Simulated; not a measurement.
# Hf3Ge2: one candidate of a structure search, part 4 of 4

Aim: relax a trial structure of Hf3Ge2 and see where it ends.

DFT PBE, scalar-relativistic, plane waves, PAW. The steps go on from the part before.

### Step 5. Changing settings: ecutwfc 500 eV

Input file input.yaml:

```yaml
crystal:
  lattice:
    - [4.0240922007, 0.0, 0.0]
    - [0.0, 4.0240922007, 0.0]
    - [0.0, 0.0, 7.1812743091]
  atoms:
    - { symbol: Hf, position: [0.5, 0.0, 0.0062720946] }
    - { symbol: Hf, position: [0.0, 0.5, 0.0062720946] }
    - { symbol: Hf, position: [0.5, 0.5, 0.3414326103] }
    - { symbol: Ge, position: [0.5, 0.0, 0.6222083503] }
    - { symbol: Ge, position: [0.0, 0.5, 0.6222083503] }
basis:
  ecutwfc: "500 eV"
kpoints:
  mp_grid: { grid: [10, 10, 6] }
hamiltonian:
  xc: pbe
scf:
  occupations: { method: gaussian, width: 0.1 }
output:
  forces: true
  eigenvalues: true
  stress: true
```

The run is started by

```sh
$ dft run input.yaml --threads 1 --pin off --max-ram 2560MiB --backend cpu --events-out ev --progress --plain --runs-dir out
```

What it wrote (excerpt; [...] marks lines left out):

```text
Warning: RAYON_NUM_THREADS=1 ignored (pool sized by the plan → 1); use --threads N
[...]
Pseudopotentials: kind: paw
Pseudopotential: Hf, paw, valence charge 26, recommended cutoff 420 eV (normal), Hf.paw
Pseudopotential: Ge, paw, valence charge 14, recommended cutoff 420 eV (normal), Ge.paw
Functional definition: PBE
[...]
Crystal: 5 atoms, lattice volume = 116.289 Å³
[...]
  atom   2  Hf     0.00000000     0.00000000    -0.00008970
  atom   3  Hf    -0.00000000     0.00000000     0.00391219
  atom   4  Ge    -0.00000000     0.00000000    -0.00184413
  atom   5  Ge     0.00000000     0.00000000    -0.00184413
[...]
--- Stress (GPa, compression-positive) ---
        0.006124       0.000000      -0.000000
        0.000000       0.006124       0.000000
       -0.000000       0.000000       0.035747
  P = ⅓ Tr σ = 0.0160 GPa (0.160 kbar)
--- Band table (eV; the first three rows and the last of 84) ---
[...]
```

It took 84 s on 1 thread of AMD EPYC 7R43 (Zen 3), shared host; peak memory 0.82 GiB.

| run | ending | energy change | pressure (GPa) | gap (eV) | force (eV/Å) | cycles | time |
| --- | --- | --- | --- | --- | --- | --- | --- |
| step 4 | converged | 0 | 0.0 | 0.00 | 0.00 | - | 16 min |
| variant | converged | -0.9 meV/atom | 0.0 | 0.00 | 0.00 | 8 | 84 s |

Changing the cutoff moves the energy by -0.9 meV/atom. More plane waves (500 against 420 eV) lower the energy, so the reference carries about that much basis error.

### Step 6. What came out

This closing draws on all 4 parts.

```
                              quantity                                                                      value
symmetry at the end (tolerance 0.05 Å)                                                  space group P4mm (No. 99)
                     conventional cell  a = 4.024 Å, b = 4.024 Å, c = 7.181 Å, α = 90.00°, β = 90.00°, γ = 90.00°
                                volume                                                              23.26 Å³/atom
              energy over the elements                                                              +0.45 eV/atom
                       gap on the mesh                                                               none (metal)
```

**Reading.** The space group P4mm (No. 99) is kept, at nearly the size of the first guess. The formation energy is positive, so the separate elements lie lower. No finished test with a distortion of lower symmetry is shown, so the end may be a saddle point. Spin-orbit coupling is left out for Hf.
